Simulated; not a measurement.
CH5B, SMILES BC: the interaction energy of a dimer with the counterpoise correction, run with an electronic-structure code through its Python package.

`run_dimer.py`:
```python
'''Interaction energy of two CH5B molecules, with the counterpoise correction.'''

import dft as az

FIRST = [
    ('B', (-0.2201, -0.9003, 0.0519)),
    ('C', (0.1732, 0.6622, -0.0269)),
    ('H', (0.3978, -1.6517, 0.5458)),
    ('H', (-1.2246, -1.183, -0.4325)),
    ('H', (0.3139, 1.0486, 0.9859)),
    ('H', (1.1346, 0.7616, -0.5813)),
    ('H', (-0.5745, 1.2624, -0.543)),
]
SECOND = [
    ('B', (-2.7743, -2.2377, 2.1141)),
    ('C', (-1.3792, -2.9943, 2.4031)),
    ('H', (-3.7467, -2.7299, 2.1635)),
    ('H', (-2.6882, -1.1167, 1.87)),
    ('H', (-1.4103, -3.4355, 3.4027)),
    ('H', (-1.2552, -3.8131, 1.6576)),
    ('H', (-0.5154, -2.3362, 2.3243)),
]

def energy(atoms, ghosts=()):
    molecule = az.Crystal.molecule()
    for symbol, xyz in atoms:
        molecule = molecule.atom(symbol, xyz)
    calc = (
        molecule.calculation()
        .basis(gaussian='cc-pVDZ')
        .correlation('mp2')
        .scf(lower_state_search='light')
    )
    deck = calc.input()
    if ghosts:
        deck = deck.set(az.key.basis.gaussian.ghost_atoms, [{'symbol': s, 'position_ang': list(xyz)} for s, xyz in ghosts])
    return az.Session.from_dict(deck).plan().execute().report['free_energy_ev']

# ghost atoms carry the functions of the partner
both = energy(FIRST + SECOND)
alone = energy(FIRST) + energy(SECOND)
ghosted = energy(FIRST, SECOND) + energy(SECOND, FIRST)
print(f'dimer {both:.6f} eV')
print(f'interaction, uncorrected   {(both - alone):8.3f} eV')
print(f'interaction, counterpoise  {(both - ghosted):8.3f} eV')
print(f'basis-set superposition    {(alone - ghosted):8.3f} eV')
```

How large is the interaction at this pose, and how much of it is basis-set superposition?

Uncorrected it is 0.013 eV, with the counterpoise correction 0.038 eV; the difference, 0.025 eV, is the superposition error. In this basis both values are repulsive.

The run itself:

```console
$ python run_dimer.py
dimer -3573.924314 eV
interaction, uncorrected      0.013 eV
interaction, counterpoise     0.038 eV
basis-set superposition       0.026 eV
```

Notes:
- These settings explore the input space; basis and method may be short of convergence.
- The dimer is a generated trial pose of unrelaxed monomers, not a minimum, so the figure is no binding energy, and the basis set is small.
- The whole script took 3.3 s on 1 thread of Arm Neoverse V2, with other jobs on the host, peak memory 0.21 GiB.
